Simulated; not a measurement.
# MgZn2Te3: one candidate of a structure search, part 3 of 4

Where does this trial cell of MgZn2Te3 go when cell and atoms are let free?

DFT PBE, scalar-relativistic, plane waves, PAW.

## Step 4: Final relaxation

The end of the coarse run is made exact in the group found at a tolerance of 0.06 Å and reduced to its primitive cell.

Input file input.yaml:

```yaml
crystal:
  lattice:
    - [4.436216465, 0.0, 0.0]
    - [-2.2181082325, 3.8418761554, 0.0]
    - [0.0, 0.0, 10.9156776801]
  atoms:
    - { symbol: Mg, position: [0.0, 0.0, 0.0014643398] }
    - { symbol: Zn, position: [0.3333333333, 0.6666666667, 0.6610761236] }
    - { symbol: Zn, position: [0.6666666667, 0.3333333333, 0.3385991429] }
    - { symbol: Te, position: [0.3333333333, 0.6666666667, 0.9061092858] }
    - { symbol: Te, position: [0.6666666667, 0.3333333333, 0.5833959489] }
    - { symbol: Te, position: [0.0, 0.0, 0.2593551589] }
basis:
  ecutwfc: 420
kpoints:
  mp_grid: { grid: [6, 6, 4] }
hamiltonian:
  xc: pbe
scf:
  occupations: { method: gaussian, width: 0.02 }
output:
  forces: true
  stress: true
  eigenvalues: true
relax:
  adjacent_minimum: "off"
  f_tol: 0.01
  max_steps: 80
  cell: { stress_tol: 0.05 }
```

Run with:

```
$ dft run input.yaml --threads 1 --pin off --max-ram 2560MiB --backend cpu --events-out ev --progress --plain --runs-dir out
```

Output:

```text
Warning: RAYON_NUM_THREADS=1 ignored (pool sized by the plan → 1); use --threads N
Engine: dft, x86_64-unknown-linux-gnu
Pseudopotentials: kind: paw
Pseudopotential: Mg, paw, valence charge 10, recommended cutoff 420 eV (normal), Mg.paw
Pseudopotential: Zn, paw, valence charge 12, recommended cutoff 420 eV (normal), Zn.paw
Pseudopotential: Te, paw, valence charge 16, recommended cutoff 420 eV (normal), Te.paw
Functional definition: PBE
  parameter kappa = 0.804
  parameter beta = 0.06672455060314922
  exchange = pbe_x(kappa = kappa, mu = beta*pi^2/3)
  correlation = pbe_c(beta = beta)
Crystal: 6 atoms, lattice volume = 186.040 Å³
Basis set: ecut = 420 eV, 3691 PW (Γ), exchange–correlation on 60×60×150 points (8 copies of the dense FFT grid, shifted against one another)
Bands: 50, of which v1, the nominal top of the filled ones, is band 41 counted from 1 (40 counted from 0)
Symmetry: 6 space group operations
Space group: P3m1 (ITA 156), of the structure as read, at distance tolerance 5.7e-5 Å
k-points: 24 of 144 (time reversal used)
Non-local potential: Mg, projectors of the file, l = 0: 3, l = 1: 2, l = 2: 1
Non-local potential: Zn, projectors of the file, l = 0: 2, l = 1: 2, l = 2: 3, l = 3: 1
Non-local potential: Te, projectors of the file, l = 0: 2, l = 1: 2, l = 2: 2, l = 3: 2
PAW form: soft (Blöchl's): semilocal exchange-correlation on the pseudo side does not see the compensation charge
PAW one-centre angular grid: Mg, 110 points (default); XC on 64 Gauss nodes
PAW one-centre angular grid: Zn, 590 points (default); XC on 64 Gauss nodes
PAW one-centre angular grid: Te, 590 points (default); XC on 64 Gauss nodes
Initial density: superposition of atomic densities (neutral atoms: chi_scale 0, normalization atom), corrected by the library's trained network
Initial wavefunctions: pseudopotential atomic-orbital guess
Functional: x = pbe(κ = 0.804, μ = 0.2195149727645171), c = pbe(β = 0.06672455060314922)
SCF iter   1: F=—  HF=-29505.283637 eV  |F-HF|=—  |Δ(HF+E_count)|=         —  Δρ=1.09e-3  dr2=1.07e-2  ethr=1.77e-3  ⟨swp⟩=8.9  Hψ=5374  notcnv=0
preconditioner: auto → Resta (q_TF=auto, 2.380 Å⁻¹)  ε∞=4.4  [insulator: Δε(μ)=1.228 eV  Ē_g=9.773 eV  σ=0.020 eV  W_gap=1.00  n_scr=50 (ndim 8)  ℏωp=18.1 eV  f_vac=0.120  D(μ)=0.00/eV (n_scr^D=0)  ε∞_Penn≈4.4]
SCF iter   2: F=—  HF=-29505.280593 eV  |F-HF|=—  |Δ(HF+E_count)|=   3.04e-3  Δρ=6.39e-4  dr2=2.75e-3  ethr=1.30e-5  ⟨swp⟩=2.7  Hψ=2500  notcnv=0  defer=86
SCF iter   3: F=—  HF=-29505.280128 eV  |F-HF|=—  |Δ(HF+E_count)|=   4.65e-4  Δρ=2.59e-4  dr2=2.33e-4  ethr=3.36e-6  ⟨swp⟩=2.0  Hψ=1772  notcnv=0  defer=86
SCF iter   4: F=—  HF=-29505.280091 eV  |F-HF|=—  |Δ(HF+E_count)|=   3.71e-5  Δρ=1.63e-4  dr2=6.08e-5  ethr=2.84e-7  ⟨swp⟩=2.0  Hψ=2074  notcnv=0  defer=86
SCF iter   5: F=—  HF=-29505.280173 eV  |F-HF|=—  |Δ(HF+E_count)|=   8.28e-5  Δρ=1.31e-4  dr2=3.10e-5  ethr=7.42e-8  ⟨swp⟩=2.5  Hψ=1837  notcnv=0  defer=86
SCF iter   6: F=—  HF=-29505.280170 eV  |F-HF|=—  |Δ(HF+E_count)|=   3.71e-6  Δρ=2.88e-5  dr2=2.25e-6  ethr=3.79e-8  ⟨swp⟩=2.0  Hψ=1570  notcnv=0  defer=86
SCF iter   7: F=—  HF=-29505.280173 eV  |F-HF|=—  |Δ(HF+E_count)|=   2.78e-6  Δρ=7.65e-6  dr2=1.53e-7  ethr=2.75e-9  ⟨swp⟩=2.2  Hψ=1921  notcnv=0  defer=86
SCF iter   8: F=-29505.280173 eV  HF=-29505.280173 eV  |F-HF|=3.08e-9  |Δ(HF+E_count)|=   2.81e-7  Δρ=4.09e-6  dr2=2.87e-8  ethr=1.22e-10  ⟨swp⟩=11.4  Hψ=6002  notcnv=0
SCF 1 converged in 8 iterations: F = -29505.280173 eV  dr2 = 2.87e-8
relax step   1: F+E_penalty+E_count = -29505.28017280 eV  Δ(F+E_penalty+E_count) = +0.000e0 eV  max|allowed force component| = 1.842e-2 eV/Å  Δτ_max = 0.0000 Å  P = +0.145 GPa  Ω = 186.040 Å³  (8 SCF iters, dr2 threshold 1.00e-7 eV, accepted)
Crystal: 6 atoms, lattice volume = 187.059 Å³
Initial density: handed on by an earlier stage of this run
Initial wavefunctions: those handed on with the density
iter 1 solved again at ethr=5.42e-7 eV; its pass at ethr=3.10e-3 eV (dr2=4.44e-4 eV) is discarded
SCF iter   1: F=—  HF=-29505.280274 eV  |F-HF|=—  |Δ(HF+E_count)|=         —  Δρ=3.05e-4  dr2=4.31e-4  ethr=5.42e-7  ⟨swp⟩=3.0  Hψ=5758  notcnv=0
preconditioner: auto → Resta (q_TF=auto, 2.378 Å⁻¹)  ε∞=4.4  [insulator: Δε(μ)=1.214 eV  Ē_g=9.773 eV  σ=0.020 eV  W_gap=1.00  n_scr=50 (ndim 8)  ℏωp=18.0 eV  f_vac=0.118  D(μ)=0.00/eV (n_scr^D=0)  ε∞_Penn≈4.4]
SCF iter   2: F=—  HF=-29505.280190 eV  |F-HF|=—  |Δ(HF+E_count)|=   8.34e-5  Δρ=1.55e-4  dr2=8.45e-5  ethr=5.26e-7  ⟨swp⟩=1.9  Hψ=1258  notcnv=0
SCF iter   3: F=—  HF=-29505.280237 eV  |F-HF|=—  |Δ(HF+E_count)|=   4.68e-5  Δρ=6.96e-5  dr2=1.17e-5  ethr=1.03e-7  ⟨swp⟩=2.0  Hψ=1648  notcnv=0
SCF iter   4: F=—  HF=-29505.280237 eV  |F-HF|=—  |Δ(HF+E_count)|=   6.63e-8  Δρ=5.46e-5  dr2=4.83e-6  ethr=1.43e-8  ⟨swp⟩=2.0  Hψ=1721  notcnv=0
SCF iter   5: F=—  HF=-29505.280235 eV  |F-HF|=—  |Δ(HF+E_count)|=   1.72e-6  Δρ=1.19e-5  dr2=4.24e-7  ethr=5.89e-9  ⟨swp⟩=2.0  Hψ=1654  notcnv=0
SCF iter   6: F=-29505.280236 eV  HF=-29505.280236 eV  |F-HF|=4.72e-8  |Δ(HF+E_count)|=   3.47e-7  Δρ=3.16e-6  dr2=2.91e-8  ethr=1.30e-10  ⟨swp⟩=7.2  Hψ=5627  notcnv=0
SCF 2 converged in 6 iterations: F = -29505.280236 eV  dr2 = 2.91e-8
relax step   2: F+E_penalty+E_count = -29505.28023580 eV  Δ(F+E_penalty+E_count) = -6.300e-5 eV  max|allowed force component| = 2.003e-2 eV/Å  Δτ_max = 0.0045 Å  P = -0.065 GPa  Ω = 187.059 Å³  energy of the carried Pulay correction = -2.154e-4 eV  (6 SCF iters, dr2 threshold 1.07e-7 eV, accepted)
Crystal: 6 atoms, lattice volume = 186.742 Å³
iter 1 solved again at ethr=8.84e-8 eV; its pass at ethr=3.10e-3 eV (dr2=7.25e-5 eV) is discarded
SCF iter   1: F=—  HF=-29505.280394 eV  |F-HF|=—  |Δ(HF+E_count)|=         —  Δρ=1.38e-4  dr2=7.43e-5  ethr=8.84e-8  ⟨swp⟩=3.0  Hψ=5311  notcnv=0
preconditioner: auto → Resta (q_TF=auto, 2.379 Å⁻¹)  ε∞=4.4  [insulator: Δε(μ)=1.219 eV  Ē_g=9.774 eV  σ=0.020 eV  W_gap=1.00  n_scr=50 (ndim 8)  ℏωp=18.0 eV  f_vac=0.116  D(μ)=0.00/eV (n_scr^D=0)  ε∞_Penn≈4.4]
SCF iter   2: F=—  HF=-29505.280424 eV  |F-HF|=—  |Δ(HF+E_count)|=   2.95e-5  Δρ=7.01e-5  dr2=1.39e-5  ethr=8.84e-8  ⟨swp⟩=2.0  Hψ=1276  notcnv=0
SCF iter   3: F=—  HF=-29505.280441 eV  |F-HF|=—  |Δ(HF+E_count)|=   1.73e-5  Δρ=2.95e-5  dr2=2.03e-6  ethr=1.69e-8  ⟨swp⟩=2.0  Hψ=1653  notcnv=0
SCF iter   4: F=—  HF=-29505.280441 eV  |F-HF|=—  |Δ(HF+E_count)|=   1.59e-7  Δρ=2.15e-5  dr2=7.80e-7  ethr=2.48e-9  ⟨swp⟩=2.0  Hψ=1709  notcnv=0
SCF iter   5: F=—  HF=-29505.280440 eV  |F-HF|=—  |Δ(HF+E_count)|=   3.00e-7  Δρ=5.00e-6  dr2=7.62e-8  ethr=9.52e-10  ⟨swp⟩=2.0  Hψ=1713  notcnv=0
SCF iter   6: F=-29505.280440 eV  HF=-29505.280440 eV  |F-HF|=6.79e-9  |Δ(HF+E_count)|=   3.27e-8  Δρ=1.34e-6  dr2=4.92e-9  ethr=3.06e-11  ⟨swp⟩=5.8  Hψ=4879  notcnv=0
SCF 3 converged in 6 iterations: F = -29505.280440 eV  dr2 = 4.92e-9
relax step   3: F+E_penalty+E_count = -29505.28044046 eV  Δ(F+E_penalty+E_count) = -2.047e-4 eV  max|allowed force component| = 1.616e-3 eV/Å  Δτ_max = 0.0025 Å  P = -0.002 GPa  Ω = 186.742 Å³  energy of the carried Pulay correction = -1.486e-4 eV  (6 SCF iters, dr2 threshold 2.51e-8 eV, accepted)
Initial wavefunctions: pseudopotential atomic-orbital guess (no wavefunctions were taken with the density)
iter 1 solved again at ethr=5.17e-7 eV; its pass at ethr=3.10e-3 eV (dr2=4.24e-4 eV) is discarded
SCF iter   1: F=—  HF=-29505.279005 eV  |F-HF|=—  |Δ(HF+E_count)|=         —  Δρ=1.38e-4  dr2=8.51e-7  ethr=5.17e-7  ⟨swp⟩=3.2  Hψ=8928  notcnv=0
preconditioner: auto → Resta (q_TF=auto, 2.379 Å⁻¹)  ε∞=4.4  [insulator: Δε(μ)=1.219 eV  Ē_g=9.776 eV  σ=0.020 eV  W_gap=1.00  n_scr=50 (ndim 8)  ℏωp=18.0 eV  f_vac=0.116  D(μ)=0.00/eV (n_scr^D=0)  ε∞_Penn≈4.4]
SCF iter   2: F=—  HF=-29505.280212 eV  |F-HF|=—  |Δ(HF+E_count)|=   1.21e-3  Δρ=6.95e-5  dr2=2.08e-7  ethr=1.04e-9  ⟨swp⟩=2.2  Hψ=2196  notcnv=0
SCF iter   3: F=—  HF=-29505.280594 eV  |F-HF|=—  |Δ(HF+E_count)|=   3.82e-4  Δρ=7.45e-6  dr2=1.32e-8  ethr=2.54e-10  ⟨swp⟩=2.0  Hψ=1722  notcnv=0
SCF iter   4: F=—  HF=-29505.280597 eV  |F-HF|=—  |Δ(HF+E_count)|=   3.47e-6  Δρ=2.13e-6  dr2=2.74e-9  ethr=1.61e-11  ⟨swp⟩=2.0  Hψ=1684  notcnv=0
SCF iter   5: F=—  HF=-29505.280597 eV  |F-HF|=—  |Δ(HF+E_count)|=   1.67e-7  Δρ=5.65e-7  dr2=3.37e-10  ethr=3.35e-12  ⟨swp⟩=2.0  Hψ=1630  notcnv=0
SCF iter   6: F=—  HF=-29505.280597 eV  |F-HF|=—  |Δ(HF+E_count)|=   1.70e-8  Δρ=1.49e-7  dr2=8.39e-11  ethr=1.00e-12  ⟨swp⟩=5.2  Hψ=4628  notcnv=0
SCF iter   7: F=-29505.280597 eV  HF=-29505.280597 eV  |F-HF|=1.46e-11  |Δ(HF+E_count)|=  5.02e-10  Δρ=4.61e-8  dr2=7.42e-12  ethr=1.00e-12  ⟨swp⟩=4.4  Hψ=3783  notcnv=0
SCF 4 converged in 7 iterations: F = -29505.280597 eV  dr2 = 7.42e-12
relax step   4: F+E_penalty+E_count = -29505.28059747 eV  Δ(F+E_penalty+E_count) = -1.570e-4 eV  max|allowed force component| = 1.623e-3 eV/Å  Δτ_max = 0.0000 Å  P = -0.002 GPa  Ω = 186.742 Å³  stress off target by 3.46e-3 GPa  SCF on the basis re-selected at this cell (its energy is not comparable with the rows above)  (7 SCF iters)
basis re-selected at this cell: Δ(F+E_penalty+E_count) = -1.570e-4 eV, ΔP = -0.000 GPa vs the last step (what re-selecting the basis moved, of the pressure what is left beyond the Pulay correction that the steps carried, after the strain that the cell walked since its last selection, with what the two solves' SCF thresholds leave and, on support functions, any second-order correction that the steps lacked; it is no measure of the basis error at this ecutwfc). This SCF's stress stands 3.46e-3 GPa from its target on what of the cell is left free (relax.cell.stress_tol is 5.00e-2 GPa) and its largest allowed force component is 1.62e-3 eV/Å (relax.f_tol is 1.00e-2 eV/Å): within both
SCF converged after 7 iterations
Free energy (F): -29505.280597 eV
Harris-Foulkes:  -29505.280597 eV  (|F-HF|=1.46e-11)
Internal energy: -29505.280597 eV  (E = F + TS)
E sigma→0 (E₀):  -29505.280597 eV
Fermi energy:    6.253398 eV
--- Per-component energies (eV) ---
  E_band       = -1242.066811
  E_kinetic    = 877.722854
  E_local      = -10204.408040  (includes V_loc(G=0)·N_el)
  E_nonlocal   = 393.926639
  E_hartree    = 5054.153861
  E_xc         = -674.481801
  E_vxc        = -451.394740  (∫ρ·V_xc dr)
  E_paw        = -17937.704006  (= ΣΔE_a)
  E_vpaw       = -1966.220094  (= ΣTr[D̂ρ^β])
  E_aug_tail   = -0.001266  (compensation charges beyond the density's cutoff)
  E_ewald      = -7014.488840
  E_smearing   = -0.000000  (= −TS)
  E_closure    = -0.000000  (closes the sum)
  Σ components = -29505.280597   (vs F -29505.280597, Δ=0.00e0)
--- Forces (eV/Å), atoms counted from 1 ---
  atom   1  Mg     0.00000000    -0.00000000    -0.00074605
  atom   2  Zn    -0.00000000    -0.00000000    -0.00033448
  atom   3  Zn     0.00000000    -0.00000000    -0.00096844
  atom   4  Te     0.00000000    -0.00000000     0.00162359
  atom   5  Te    -0.00000000     0.00000000    -0.00009898
  atom   6  Te    -0.00000000     0.00000000     0.00052574
  max |Σ_I F_I| component: 1.38e-6 eV/Å
--- Stress (GPa, compression-positive) ---
       -0.003464       0.000000       0.000000
       -0.000000      -0.003464      -0.000000
        0.000000      -0.000000       0.000676
  P = ⅓ Tr σ = -0.0021 GPa (-0.021 kbar)
--- Band table (eV; the first three rows and the last of 24) ---
  k-point 0: bands = ["-69.7417", "-36.4979", "-36.4979", "-36.4929", "-30.3026", "-30.3026", "-30.2982", "-30.2930", "-30.2930", "-30.2206", "-30.2206", "-30.1900", "-30.1900", "-30.1864", "-29.9145", "-29.8980", "-29.8980", "-29.8618", "-29.8618", "-5.4768", "-4.9912", "-4.7611", "-0.8975", "-0.8975", "-0.8648", "-0.8648", "-0.8625", "-0.7317", "-0.7216", "-0.7216", "-0.7049", "-0.7049", "1.8289", "2.4133", "5.0153", "5.0153", "5.1735", "5.1735", "5.5951", "5.6438", "5.6438", "6.8628", "7.4953", "8.7321", "10.3420", "10.3420", "10.3701", "10.8507", "10.8507", "11.2311"]
  k-point 1: bands = ["-69.7417", "-36.4979", "-36.4979", "-36.4929", "-30.3026", "-30.3026", "-30.2982", "-30.2930", "-30.2930", "-30.2206", "-30.2206", "-30.1900", "-30.1900", "-30.1863", "-29.9145", "-29.8980", "-29.8980", "-29.8618", "-29.8618", "-5.4530", "-5.0728", "-4.6999", "-0.8975", "-0.8975", "-0.8717", "-0.8648", "-0.8648", "-0.7216", "-0.7216", "-0.7067", "-0.7049", "-0.7049", "1.4907", "2.9832", "4.9741", "4.9741", "5.0039", "5.2528", "5.2528", "5.6011", "5.6011", "7.2494", "7.5058", "8.8374", "10.3064", "10.4214", "10.4214", "10.8006", "10.8006", "11.2233"]
  k-point 2: bands = ["-69.7417", "-36.4979", "-36.4979", "-36.4929", "-30.3026", "-30.3026", "-30.2982", "-30.2930", "-30.2930", "-30.2206", "-30.2206", "-30.1900", "-30.1900", "-30.1863", "-29.9145", "-29.8979", "-29.8979", "-29.8618", "-29.8618", "-5.4219", "-5.1437", "-4.6566", "-0.8976", "-0.8976", "-0.8788", "-0.8647", "-0.8647", "-0.7216", "-0.7216", "-0.7049", "-0.7049", "-0.6827", "1.2978", "3.6758", "4.2650", "4.9473", "4.9473", "5.3367", "5.3367", "5.5395", "5.5395", "7.4216", "7.6062", "8.9706", "10.3195", "10.5388", "10.5388", "10.7203", "10.7203", "10.9216"]
  k-point 23: bands = ["-69.7417", "-36.4980", "-36.4980", "-36.4928", "-30.3023", "-30.3021", "-30.2976", "-30.2931", "-30.2931", "-30.2201", "-30.2200", "-30.1902", "-30.1902", "-30.1857", "-29.9140", "-29.8983", "-29.8980", "-29.8614", "-29.8614", "-4.6761", "-4.5396", "-4.3157", "-0.8382", "-0.8254", "-0.8164", "-0.7655", "-0.7400", "-0.7359", "-0.7175", "-0.7160", "-0.5499", "-0.5223", "1.2418", "1.2860", "2.3529", "3.1897", "3.3433", "3.3526", "4.0948", "4.1348", "4.1483", "9.3295", "9.4822", "10.0510", "10.2321", "10.3152", "10.6064", "11.5721", "11.6256", "12.3202"]
--- Relaxed structure (3 steps of the walk, 3 accepted, 1 SCFs on fresh bases) ---
  F+E_penalty+E_count = -29505.28059747 eV   max|allowed force component| = 1.623e-3 eV/Å   (the final SCF, on the basis selected at the relaxed cell)
  cell:  # Å, volume = 186.7423 Å³
    - [4.439524400935079, 0.0, 9.92977037436133e-19]
    - [-2.2197622004675397, 3.8447409119306704, -4.964885187180678e-19]
    - [2.443302162975189e-18, -1.1784348278799004e-32, 10.940549194186792]
  atoms:
    - { symbol: Mg, position: [-3.2352415403872365e-20, 1.4889286363583588e-33, 0.001286696118220693] }
    - { symbol: Zn, position: [0.33333333333333337, 0.6666666666666667, 0.6612672914502667] }
    - { symbol: Zn, position: [0.6666666666666666, 0.33333333333333337, 0.33879900521203155] }
    - { symbol: Te, position: [0.33333333333333337, 0.6666666666666667, 0.9061338699678434] }
    - { symbol: Te, position: [0.6666666666666666, 0.33333333333333337, 0.5832173457064685] }
    - { symbol: Te, position: [-1.0811983521772924e-20, -7.836283283709764e-34, 0.25929579144516957] }
```

Run time: 2.7 min. Hardware: 1 thread of Intel Xeon at 2.50GHz (Skylake/Cascade Lake), shared host; peak memory 0.52 GiB.

Relaxation path:

| step | energy from step 1 (eV/cell) | largest force component (eV/Å) | pressure (GPa) | volume (Å³) |
| --- | --- | --- | --- | --- |
| 1 | 0.0000 | 0.0184 | 0.15 | 186.04 |
| 2 | -0.0001 | 0.0200 | -0.06 | 187.06 |
| 3 | -0.0003 | 0.0016 | 0.00 | 186.74 |
| 4 | -0.0004 | 0.0016 | 0.00 | 186.74 |

Step 1 is the start. Step 4 repeats the geometry before it on a plane-wave basis chosen anew for that cell, so its energy need not be comparable with the rows above.

|  | before | after | change |
| --- | --- | --- | --- |
| a (Å) | 4.436 | 4.440 | +0.1 % |
| b (Å) | 4.436 | 4.440 | +0.1 % |
| c (Å) | 10.916 | 10.941 | +0.2 % |
| volume (Å³/atom) | 31.01 | 31.12 | +0.4 % |
| shortest distance (Å) | 2.672 | 2.674 | +0.1 % |
| space group (0.01 Å) | P3m1 | P3m1 | same |

Forces and stress were held to the start's 6 operations: a distortion of lower symmetry was not tested.

(Part 3 of 4 ends here.)
